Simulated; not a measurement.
# InGaN2: one candidate of a structure search, part 3 of 3

Aim: relax a trial structure of InGaN2 and see where it ends.

DFT PBE, scalar-relativistic, plane waves, PAW.

## Step 6: Relaxation on the finer mesh

The end of the coarse run is made exact in the group found at a tolerance of 0.06 Å and reduced to its primitive cell.

The input, input.yaml:

```yaml
crystal:
  lattice:
    - [3.7244313771, 0.0, 0.0]
    - [-1.8622156886, 3.2254521873, 0.0]
    - [0.0, 0.0, 5.8428503232]
  atoms:
    - { symbol: In, position: [0.0, 0.0, 0.5] }
    - { symbol: Ga, position: [0.0, 0.0, 0.0] }
    - { symbol: "N", position: [0.3333333333, 0.6666666667, 0.0] }
    - { symbol: "N", position: [0.6666666667, 0.3333333333, 0.0] }
basis:
  ecutwfc: 420
kpoints:
  mp_grid: { grid: [12, 12, 8] }
hamiltonian:
  xc: pbe
scf:
  occupations: { method: gaussian, width: 0.1 }
output:
  forces: true
  stress: true
  eigenvalues: true
  write_density: true
  write_potential: true
  elf: true
  volumetric_format: npy
relax:
  adjacent_minimum: "off"
  f_tol: 0.01
  max_steps: 80
  cell: { stress_tol: 0.05 }
```

Started as:

```console
$ dft run input.yaml --threads 1 --pin off --max-ram 2560MiB --backend cpu --events-out ev --progress --plain --runs-dir out
```

The program printed:

```text
Warning: RAYON_NUM_THREADS=1 ignored (pool sized by the plan → 1); use --threads N
Engine: dft, aarch64-unknown-linux-gnu
Pseudopotentials: kind: paw
Pseudopotential: In, paw, valence charge 13, recommended cutoff 420 eV (normal), In.paw
Pseudopotential: Ga, paw, valence charge 13, recommended cutoff 420 eV (normal), Ga.paw
Pseudopotential: N, paw, valence charge 5, recommended cutoff 420 eV (normal), N.paw
Functional definition: PBE
  parameter kappa = 0.804
  parameter beta = 0.06672455060314922
  exchange = pbe_x(kappa = kappa, mu = beta*pi^2/3)
  correlation = pbe_c(beta = beta)
Crystal: 4 atoms, lattice volume = 70.190 Å³
Basis set: ecut = 420 eV, 1387 PW (Γ), exchange–correlation on 50×50×80 points (8 copies of the dense FFT grid, shifted against one another)
Bands: 22, of which v1, the nominal top of the filled ones, is band 18 counted from 1 (17 counted from 0)
Symmetry: 24 space group operations
Space group: P6/mmm (ITA 191), of the structure as read, at distance tolerance 4.1e-5 Å
k-points: 95 of 1152
Non-local potential: In, projectors of the file, l = 0: 2, l = 1: 2, l = 2: 2, l = 3: 2
Non-local potential: Ga, projectors of the file, l = 0: 2, l = 1: 2, l = 2: 3, l = 3: 1
Non-local potential: N, projectors of the file, l = 0: 2, l = 1: 2, l = 2: 1
PAW form: soft (Blöchl's): semilocal exchange-correlation on the pseudo side does not see the compensation charge
PAW one-centre angular grid: In, 590 points (default); XC on 64 Gauss nodes
PAW one-centre angular grid: Ga, 590 points (default); XC on 64 Gauss nodes
PAW one-centre angular grid: N, 110 points (default); XC on 64 Gauss nodes
Initial density: superposition of atomic densities (neutral atoms: chi_scale 0, normalization atom), corrected by the library's trained network
Initial wavefunctions: pseudopotential atomic-orbital guess
Functional: x = pbe(κ = 0.804, μ = 0.2195149727645171), c = pbe(β = 0.06672455060314922)
SCF iter   1: F=—  HF=-10142.446041 eV  |F-HF|=—  |Δ(HF+E_count)|=         —  Δρ=8.92e-3  dr2=4.76e-2  ethr=1.77e-3  ⟨swp⟩=5.8  Hψ=8646  notcnv=0
preconditioner: auto → Kerker (q_TF=auto, 2.441 Å⁻¹)  [metal: Δε(μ)=0.024 eV  Ē_g=12.776 eV  σ=0.100 eV  W_gap=0.13  n_scr=22 (ndim 8)  ℏωp=26.6 eV  f_vac=0.000  D(μ)=2.30/eV (n_scr^D=22)]
SCF iter   2: F=—  HF=-10142.441003 eV  |F-HF|=—  |Δ(HF+E_count)|=   5.04e-3  Δρ=4.86e-3  dr2=2.14e-2  ethr=1.32e-4  ⟨swp⟩=1.0  Hψ=2850  notcnv=0
SCF iter   3: F=—  HF=-10142.436662 eV  |F-HF|=—  |Δ(HF+E_count)|=   4.34e-3  Δρ=6.61e-4  dr2=8.85e-4  ethr=5.94e-5  ⟨swp⟩=1.4  Hψ=2364  notcnv=0
SCF iter   4: F=—  HF=-10142.436545 eV  |F-HF|=—  |Δ(HF+E_count)|=   1.17e-4  Δρ=2.66e-4  dr2=2.52e-5  ethr=2.46e-6  ⟨swp⟩=2.0  Hψ=3080  notcnv=0
SCF iter   5: F=—  HF=-10142.436491 eV  |F-HF|=—  |Δ(HF+E_count)|=   5.42e-5  Δρ=9.44e-5  dr2=7.88e-6  ethr=6.99e-8  ⟨swp⟩=2.0  Hψ=3715  notcnv=0
SCF iter   6: F=—  HF=-10142.436490 eV  |F-HF|=—  |Δ(HF+E_count)|=   8.64e-7  Δρ=3.24e-5  dr2=7.81e-7  ethr=2.19e-8  ⟨swp⟩=2.0  Hψ=3593  notcnv=0
SCF iter   7: F=—  HF=-10142.436490 eV  |F-HF|=—  |Δ(HF+E_count)|=   1.61e-7  Δρ=1.07e-5  dr2=1.13e-7  ethr=2.78e-10  ⟨swp⟩=9.1  Hψ=15665  notcnv=0
SCF iter   8: F=-10142.436490 eV  HF=-10142.436490 eV  |F-HF|=2.74e-9  |Δ(HF+E_count)|=   2.19e-8  Δρ=2.33e-6  dr2=9.05e-9  ethr=2.78e-10  ⟨swp⟩=7.7  Hψ=11978  notcnv=0
SCF 1 converged in 8 iterations: F = -10142.436490 eV  dr2 = 9.05e-9
relax step   1: F+E_penalty+E_count = -10142.43649048 eV  Δ(F+E_penalty+E_count) = +0.000e0 eV  max|allowed force component| = 2.591e-16 eV/Å  Δτ_max = 0.0000 Å  P = -0.727 GPa  Ω = 70.190 Å³  (8 SCF iters, dr2 threshold 1.00e-7 eV, accepted)
Crystal: 4 atoms, lattice volume = 70.145 Å³
Initial density: handed on by an earlier stage of this run
Initial wavefunctions: those handed on with the density
iter 1 solved again at ethr=4.63e-6 eV; its pass at ethr=3.10e-3 eV (dr2=1.67e-3 eV) is discarded
SCF iter   1: F=—  HF=-10142.441800 eV  |F-HF|=—  |Δ(HF+E_count)|=         —  Δρ=1.06e-3  dr2=1.67e-3  ethr=4.63e-6  ⟨swp⟩=2.0  Hψ=12110  notcnv=0
preconditioner: auto → Kerker (q_TF=auto, 2.441 Å⁻¹)  [metal: Δε(μ)=0.007 eV  Ē_g=12.772 eV  σ=0.100 eV  W_gap=0.04  n_scr=22 (ndim 8)  ℏωp=26.6 eV  f_vac=0.000  D(μ)=2.07/eV (n_scr^D=22)]
SCF iter   2: F=—  HF=-10142.441525 eV  |F-HF|=—  |Δ(HF+E_count)|=   2.74e-4  Δρ=6.21e-4  dr2=8.28e-4  ethr=4.63e-6  ⟨swp⟩=1.0  Hψ=2090  notcnv=0
SCF iter   3: F=—  HF=-10142.441312 eV  |F-HF|=—  |Δ(HF+E_count)|=   2.13e-4  Δρ=1.99e-4  dr2=7.32e-5  ethr=2.30e-6  ⟨swp⟩=2.2  Hψ=2734  notcnv=0
SCF iter   4: F=—  HF=-10142.441266 eV  |F-HF|=—  |Δ(HF+E_count)|=   4.59e-5  Δρ=1.16e-4  dr2=9.68e-6  ethr=2.03e-7  ⟨swp⟩=2.0  Hψ=3685  notcnv=0
SCF iter   5: F=—  HF=-10142.441260 eV  |F-HF|=—  |Δ(HF+E_count)|=   6.15e-6  Δρ=4.03e-5  dr2=1.07e-6  ethr=2.69e-8  ⟨swp⟩=2.0  Hψ=3355  notcnv=0
SCF iter   6: F=-10142.441260 eV  HF=-10142.441260 eV  |F-HF|=1.37e-8  |Δ(HF+E_count)|=   2.84e-7  Δρ=8.17e-6  dr2=3.04e-8  ethr=1.11e-9  ⟨swp⟩=9.4  Hψ=15313  notcnv=0
SCF 2 converged in 6 iterations: F = -10142.441260 eV  dr2 = 3.04e-8
relax step   2: F+E_penalty+E_count = -10142.44126041 eV  Δ(F+E_penalty+E_count) = -4.770e-3 eV  max|allowed force component| = 1.110e-16 eV/Å  Δτ_max = 0.0000 Å  P = -0.359 GPa  Ω = 70.145 Å³  energy of the carried Pulay correction = -1.390e-5 eV  (6 SCF iters, dr2 threshold 4.00e-7 eV, accepted)
Crystal: 4 atoms, lattice volume = 70.899 Å³
Basis set: ecut = 420 eV, 1389 PW (Γ), exchange–correlation on 50×50×80 points (8 copies of the dense FFT grid, shifted against one another)
iter 1 solved again at ethr=3.81e-5 eV; its pass at ethr=3.10e-3 eV (dr2=1.37e-2 eV) is discarded
SCF iter   1: F=—  HF=-10142.448997 eV  |F-HF|=—  |Δ(HF+E_count)|=         —  Δρ=2.68e-3  dr2=1.37e-2  ethr=3.81e-5  ⟨swp⟩=1.0  Hψ=12538  notcnv=0
preconditioner: auto → Kerker (q_TF=auto, 2.437 Å⁻¹)  [metal: Δε(μ)=0.009 eV  Ē_g=12.776 eV  σ=0.100 eV  W_gap=0.05  n_scr=22 (ndim 8)  ℏωp=26.5 eV  f_vac=0.000  D(μ)=1.92/eV (n_scr^D=10)]
SCF iter   2: F=—  HF=-10142.446951 eV  |F-HF|=—  |Δ(HF+E_count)|=   2.05e-3  Δρ=1.71e-3  dr2=7.38e-3  ethr=3.81e-5  ⟨swp⟩=1.0  Hψ=2090  notcnv=0
SCF iter   3: F=—  HF=-10142.445113 eV  |F-HF|=—  |Δ(HF+E_count)|=   1.84e-3  Δρ=5.51e-4  dr2=4.02e-4  ethr=2.05e-5  ⟨swp⟩=2.4  Hψ=3078  notcnv=0
SCF iter   4: F=—  HF=-10142.445008 eV  |F-HF|=—  |Δ(HF+E_count)|=   1.05e-4  Δρ=2.97e-4  dr2=6.86e-5  ethr=1.12e-6  ⟨swp⟩=2.0  Hψ=3745  notcnv=0
SCF iter   5: F=—  HF=-10142.444912 eV  |F-HF|=—  |Δ(HF+E_count)|=   9.62e-5  Δρ=9.42e-5  dr2=8.01e-6  ethr=1.91e-7  ⟨swp⟩=2.1  Hψ=3318  notcnv=0
SCF iter   6: F=-10142.444915 eV  HF=-10142.444915 eV  |F-HF|=1.84e-7  |Δ(HF+E_count)|=   3.00e-6  Δρ=1.95e-5  dr2=2.46e-7  ethr=1.11e-9  ⟨swp⟩=7.7  Hψ=16369  notcnv=0
SCF 3 converged in 6 iterations: F = -10142.444915 eV  dr2 = 2.46e-7
relax step   3: F+E_penalty+E_count = -10142.44491538 eV  Δ(F+E_penalty+E_count) = -3.655e-3 eV  max|allowed force component| = 2.591e-16 eV/Å  Δτ_max = 0.0000 Å  P = -0.041 GPa  Ω = 70.899 Å³  energy of the carried Pulay correction = -1.610e-3 eV  (6 SCF iters, dr2 threshold 4.00e-7 eV, accepted)
[... 10 lines left out ...]
relax step   4: F+E_penalty+E_count = -10142.44483723 eV  Δ(F+E_penalty+E_count) = +7.814e-5 eV  max|allowed force component| = 1.018e-16 eV/Å  Δτ_max = 0.0000 Å  P = +0.008 GPa  Ω = 70.953 Å³  energy of the carried Pulay correction = -1.732e-3 eV  (6 SCF iters, dr2 threshold 1.81e-8 eV, accepted)
[... 12 lines left out ...]
relax step   5: F+E_penalty+E_count = -10142.44750529 eV  Δ(F+E_penalty+E_count) = -2.668e-3 eV  max|allowed force component| = 7.401e-17 eV/Å  Δτ_max = 0.0000 Å  P = +0.056 GPa  Ω = 70.953 Å³  stress off target by 1.57e-1 GPa  SCF on the basis re-selected at this cell (its energy is not comparable with the rows above)  (7 SCF iters)
[... 11 lines left out ...]
relax step   6: F+E_penalty+E_count = -10142.44723648 eV  Δ(F+E_penalty+E_count) = +2.688e-4 eV  max|allowed force component| = 1.018e-16 eV/Å  Δτ_max = 0.0000 Å  P = +0.024 GPa  Ω = 71.185 Å³  energy of the carried Pulay correction = -4.486e-4 eV  (6 SCF iters, dr2 threshold 6.18e-8 eV, accepted)
[... 10 lines left out ...]
relax step   7: F+E_penalty+E_count = -10142.44771653 eV  Δ(F+E_penalty+E_count) = -4.800e-4 eV  max|allowed force component| = 1.943e-16 eV/Å  Δτ_max = 0.0000 Å  P = +0.026 GPa  Ω = 71.185 Å³  stress off target by 5.48e-2 GPa  SCF on the basis re-selected at this cell (its energy is not comparable with the rows above)  (6 SCF iters)
[... 11 lines left out ...]
relax step   8: F+E_penalty+E_count = -10142.44752260 eV  Δ(F+E_penalty+E_count) = +1.939e-4 eV  max|allowed force component| = 8.789e-17 eV/Å  Δτ_max = 0.0000 Å  P = -0.001 GPa  Ω = 71.298 Å³  energy of the carried Pulay correction = -2.158e-4 eV  (6 SCF iters, dr2 threshold 7.52e-9 eV, accepted)
iter 1 solved again at ethr=5.33e-8 eV; its pass at ethr=3.10e-3 eV (dr2=1.92e-5 eV) is discarded
SCF iter   1: F=—  HF=-10142.447717 eV  |F-HF|=—  |Δ(HF+E_count)|=         —  Δρ=9.68e-6  dr2=1.55e-8  ethr=5.33e-8  ⟨swp⟩=3.0  Hψ=14642  notcnv=0
preconditioner: auto → Kerker (q_TF=auto, 2.435 Å⁻¹)  [metal: Δε(μ)=0.017 eV  Ē_g=12.803 eV  σ=0.100 eV  W_gap=0.10  n_scr=22 (ndim 8)  ℏωp=26.4 eV  f_vac=0.000  D(μ)=1.91/eV (n_scr^D=10)]
SCF iter   2: F=—  HF=-10142.447733 eV  |F-HF|=—  |Δ(HF+E_count)|=   1.57e-5  Δρ=4.96e-6  dr2=3.53e-9  ethr=4.31e-11  ⟨swp⟩=2.5  Hψ=3940  notcnv=0
SCF iter   3: F=—  HF=-10142.447733 eV  |F-HF|=—  |Δ(HF+E_count)|=   1.28e-8  Δρ=1.06e-6  dr2=1.89e-10  ethr=9.82e-12  ⟨swp⟩=2.0  Hψ=3808  notcnv=0
SCF iter   4: F=—  HF=-10142.447733 eV  |F-HF|=—  |Δ(HF+E_count)|=  3.66e-10  Δρ=3.72e-7  dr2=6.81e-11  ethr=1.00e-12  ⟨swp⟩=2.0  Hψ=3800  notcnv=0
iter 5 did not close the SCF: its close was put off for the readings that it lacked (scf_convergence_deferred on its scf_iter line)
SCF iter   5: F=-10142.447733 eV  HF=-10142.447733 eV  |F-HF|=3.64e-12  |Δ(HF+E_count)|=  6.00e-11  Δρ=9.99e-8  dr2=1.08e-11  ethr=1.00e-12  ⟨swp⟩=1.0  Hψ=2090  notcnv=0
iter 6 did not close the SCF: its close was put off for the readings that it lacked (scf_convergence_deferred on its scf_iter line)
SCF iter   6: F=-10142.447733 eV  HF=-10142.447733 eV  |F-HF|=5.46e-12  |Δ(HF+E_count)|=  1.09e-11  Δρ=3.13e-8  dr2=8.59e-13  ethr=1.00e-12  ⟨swp⟩=1.0  Hψ=2090  notcnv=0
iter 7 did not close the SCF: its close was put off for the readings that it lacked (scf_convergence_deferred on its scf_iter line)
SCF iter   7: F=-10142.447733 eV  HF=-10142.447733 eV  |F-HF|=3.64e-12  |Δ(HF+E_count)|=    0.00e0  Δρ=8.95e-9  dr2=6.09e-14  ethr=1.00e-12  ⟨swp⟩=1.0  Hψ=2090  notcnv=0
iter 8 did not close the SCF: its close was put off for the readings that it lacked (scf_convergence_deferred on its scf_iter line)
SCF iter   8: F=-10142.447733 eV  HF=-10142.447733 eV  |F-HF|=3.64e-12  |Δ(HF+E_count)|=    0.00e0  Δρ=2.53e-9  dr2=6.30e-15  ethr=1.00e-12  ⟨swp⟩=1.0  Hψ=2090  notcnv=0
SCF iter   9: F=-10142.447733 eV  HF=-10142.447733 eV  |F-HF|=7.28e-12  |Δ(HF+E_count)|=  3.64e-12  Δρ=9.17e-10  dr2=8.18e-16  ethr=1.00e-12  ⟨swp⟩=2.5  Hψ=6235  notcnv=0
SCF 9 converged in 9 iterations: F = -10142.447733 eV  dr2 = 8.18e-16
relax step   9: F+E_penalty+E_count = -10142.44773280 eV  Δ(F+E_penalty+E_count) = -2.102e-4 eV  max|allowed force component| = 6.939e-17 eV/Å  Δτ_max = 0.0000 Å  P = +0.000 GPa  Ω = 71.298 Å³  stress off target by 6.10e-3 GPa  SCF on the basis re-selected at this cell (its energy is not comparable with the rows above)  (9 SCF iters)
basis re-selected at this cell: Δ(F+E_penalty+E_count) = -2.102e-4 eV, ΔP = +0.001 GPa vs the last step (what re-selecting the basis moved, of the pressure what is left beyond the Pulay correction that the steps carried, after the strain that the cell walked since its last selection, with what the two solves' SCF thresholds leave and, on support functions, any second-order correction that the steps lacked; it is no measure of the basis error at this ecutwfc). This SCF's stress stands 6.10e-3 GPa from its target on what of the cell is left free (relax.cell.stress_tol is 5.00e-2 GPa) and its largest allowed force component is 6.94e-17 eV/Å (relax.f_tol is 1.00e-2 eV/Å): within both
SCF converged after 9 iterations
Free energy (F): -10142.447733 eV
Harris-Foulkes:  -10142.447733 eV  (|F-HF|=7.28e-12)
Internal energy: -10142.438168 eV  (E = F + TS)
E sigma→0 (E₀):  -10142.442951 eV
Entropy (-TS):   -0.009564 eV (-2.391 meV/atom)
Fermi energy:    7.261940 eV
--- Per-component energies (eV) ---
  E_band       = -131.165574
  E_kinetic    = 600.858814
  E_local      = -3973.989870  (includes V_loc(G=0)·N_el)
  E_nonlocal   = 888.249432
  E_hartree    = 1702.993901
  E_xc         = -400.194578
  E_vxc        = -303.822219  (∫ρ·V_xc dr)
  E_paw        = -6394.521155  (= ΣΔE_a)
  E_vpaw       = -748.449533  (= ΣTr[D̂ρ^β])
  E_aug_tail   = -0.000000  (compensation charges beyond the density's cutoff)
  E_ewald      = -2565.834712
  E_smearing   = -0.009564  (= −TS)
  E_closure    = 0.000000  (closes the sum)
  Σ components = -10142.447733   (vs F -10142.447733, Δ=0.00e0)
--- Forces (eV/Å), atoms counted from 1 ---
  atom   1  In    -0.00000000     0.00000000     0.00000000
  atom   2  Ga    -0.00000000     0.00000000     0.00000000
  atom   3  N      0.00000000    -0.00000000     0.00000000
  atom   4  N     -0.00000000     0.00000000    -0.00000000
  max |Σ_I F_I| component: 1.85e-17 eV/Å
--- Stress (GPa, compression-positive) ---
       -0.002529       0.000000       0.000000
        0.000000      -0.002529      -0.000000
        0.000000      -0.000000       0.006104
  P = ⅓ Tr σ = 0.0003 GPa (0.003 kbar)
--- Band table (eV; the first three rows and the last of 95) ---
  k-point 0: bands = ["-9.9528", "-7.7718", "-7.5824", "-7.5824", "-7.5672", "-7.5672", "-7.5250", "-7.5250", "-7.4034", "-7.4034", "-7.1111", "-2.9606", "0.7954", "2.0964", "3.5300", "3.5300", "5.6723", "5.6723", "7.9369", "8.1705", "8.8792", "14.2747"]
  k-point 1: bands = ["-9.9518", "-7.7606", "-7.5820", "-7.5820", "-7.5636", "-7.5636", "-7.5254", "-7.5254", "-7.4072", "-7.4072", "-7.1230", "-2.9606", "0.5999", "2.4072", "3.5300", "3.5300", "5.6753", "5.6753", "7.6817", "7.9349", "9.3238", "14.2546"]
  k-point 2: bands = ["-9.9493", "-7.7315", "-7.5810", "-7.5810", "-7.5542", "-7.5542", "-7.5263", "-7.5263", "-7.4171", "-7.4171", "-7.1537", "-2.9605", "0.2863", "3.0521", "3.5298", "3.5298", "5.6826", "5.6826", "6.9297", "7.9304", "9.9478", "14.1991"]
  k-point 94: bands = ["-8.0005", "-8.0005", "-7.6102", "-7.6045", "-7.5759", "-7.5759", "-7.5252", "-7.5252", "-7.4614", "-7.4614", "-6.1830", "-6.1830", "-1.3034", "3.5583", "5.1261", "5.1261", "5.7826", "5.7826", "8.2386", "8.2386", "8.4190", "9.9516"]
--- Relaxed structure (6 steps of the walk, 6 accepted, 3 SCFs on fresh bases) ---
  F+E_penalty+E_count = -10142.44773280 eV   max|allowed force component| = 6.939e-17 eV/Å   (the final SCF, on the basis selected at the relaxed cell)
  cell:  # Å, volume = 71.2984 Å³
    - [3.6876716664163727, 2.8582613519245442e-11, 1.4030364345262006e-29]
    - [-1.8438358332329394, 3.193617343918381, 1.5680672231150909e-18]
    - [-5.8196765866794585e-33, 2.8405263973857567e-18, 6.054029709572561]
  atoms:
    - { symbol: In, position: [1.1074097180226606e-33, 3.851859888774472e-34, 0.5] }
    - { symbol: Ga, position: [-4.712893230882339e-34, -2.487932741092562e-34, 1.8546030753437107e-68] }
    - { symbol: N, position: [0.3333333333333332, 0.6666666666666667, 9.62964972193618e-35] }
    - { symbol: N, position: [0.6666666666666667, 0.33333333333333326, -1.5648180798146291e-34] }
```

It took 70 s on 1 thread of Arm Neoverse V2, shared host; peak memory 0.44 GiB.

Step by step:

| step | energy from step 1 (eV/cell) | largest force component (eV/Å) | pressure (GPa) | volume (Å³) |
| --- | --- | --- | --- | --- |
| 1 | 0.0000 | 0.0000 | -0.73 | 70.19 |
| 2 | -0.0048 | 0.0000 | -0.36 | 70.14 |
| 3 | -0.0084 | 0.0000 | -0.04 | 70.90 |
| 4 | -0.0083 | 0.0000 | 0.01 | 70.95 |
| 5 | -0.0110 | 0.0000 | 0.06 | 70.95 |
| 6 | -0.0107 | 0.0000 | 0.02 | 71.18 |
| 7 | -0.0112 | 0.0000 | 0.03 | 71.18 |
| 8 | -0.0110 | 0.0000 | 0.00 | 71.30 |
| 9 | -0.0112 | 0.0000 | 0.00 | 71.30 |

Step 1 is the start. Steps 5, 7, 9 each repeat the geometry before them on a plane-wave basis chosen anew, so the energy can jump there without any move.

|  | before | after | change |
| --- | --- | --- | --- |
| a (Å) | 3.724 | 3.688 | -1.0 % |
| b (Å) | 3.724 | 3.688 | -1.0 % |
| c (Å) | 5.843 | 6.054 | +3.6 % |
| volume (Å³/atom) | 17.55 | 17.82 | +1.6 % |
| shortest distance (Å) | 2.150 | 2.129 | -1.0 % |
| space group (0.01 Å) | P6/mmm | P6/mmm | same |

Forces and stress were held to the start's 24 operations: a distortion of lower symmetry was not tested.

Density in a lattice plane of the grid's cell (edges 3.69 and 3.69 Å, at 0.000 of the third edge), which holds Ga and N.

Ten even steps from '0' (0.34 e/Å³) to '9' (52.62 e/Å³):
```
631000000000000000000246
210000000000000000000123
000000000000000000000000
000000000000000000000000
000000000000000000000000
000000000000000000000000
000000000000000000000000
000000000000000000000000
000000000000000000000000
000000000000000000000000
000000000000000000000000
000000000000000000000000
000000000000000000000000
000000000000000000000000
000000000000000000000000
000000000000000000000000
000000000000000000000000
232100000000000000000001
664200000000000000000013
973100000000000000000137
```
Columns run along the first of these edges and rows up along the second, over one cell in 24 and 20 even steps from the bottom left corner. Atoms in the plane (fractional): Ga at (1.00, 1.00), N at (0.33, 0.67), N at (0.67, 0.33).

ELF in the same plane.

Values, 12 rows by 12 columns:
```
0.04 0.10 0.22 0.31 0.46 0.52 0.51 0.44 0.28 0.21 0.10 0.03
0.14 0.22 0.33 0.66 0.75 0.72 0.76 0.68 0.33 0.22 0.14 0.10
0.21 0.31 0.66 0.75 0.48 0.50 0.76 0.68 0.30 0.21 0.22 0.21
0.22 0.46 0.75 0.48 0.15 0.49 0.73 0.46 0.25 0.30 0.33 0.28
0.20 0.52 0.72 0.50 0.49 0.72 0.51 0.22 0.46 0.68 0.68 0.44
0.19 0.51 0.76 0.76 0.73 0.51 0.27 0.51 0.73 0.76 0.76 0.51
0.20 0.44 0.68 0.68 0.46 0.22 0.51 0.72 0.49 0.50 0.72 0.52
0.22 0.28 0.33 0.30 0.25 0.46 0.73 0.49 0.15 0.48 0.75 0.46
0.21 0.21 0.22 0.21 0.30 0.68 0.76 0.50 0.48 0.75 0.66 0.31
0.14 0.10 0.14 0.22 0.33 0.68 0.76 0.72 0.75 0.66 0.33 0.22
0.04 0.03 0.10 0.21 0.28 0.44 0.51 0.52 0.46 0.31 0.22 0.10
0.47 0.04 0.14 0.21 0.22 0.20 0.19 0.20 0.22 0.21 0.14 0.04
```
Columns run along the first of these edges and rows up along the second, over one cell in 12 and 12 even steps from the bottom left corner. Atoms in the plane (fractional): Ga at (1.00, 1.00), N at (0.33, 0.67), N at (0.67, 0.33).

Both are smooth fields of the valence electrons: close to the nuclei they are not physical.

Maxima of ELF outside the ion cores: 0.88 beside N, off the lines to its neighbours, 0.6 Å from N.

## Step 7: Results

This closing draws on all 3 parts. Changes of volume or cell count from the first structure of part 1.

| quantity | value |
| --- | --- |
| symmetry at the end (tolerance 0.05 Å) | space group P6/mmm (No. 191) |
| conventional cell | a = 3.688 Å, b = 3.688 Å, c = 6.054 Å, α = 90.00°, β = 90.00°, γ = 120.00° |
| volume | 17.82 Å³/atom |
| energy over the elements (uncorrected; H, N, O, F and Cl as molecules) | +1.61 eV/atom |
| gap on the mesh | none (metal) |

What this shows: The space group P6/mmm (No. 191) is kept, and the volume per atom grows by 3.0 % from the first guess. With a positive formation energy it can't be a ground state. No finished test with a distortion of lower symmetry is shown, so the end may be a saddle point. Some metallic runs here have no spin polarisation while others do, so their energies compare only roughly. Other magnetic orders were not searched.
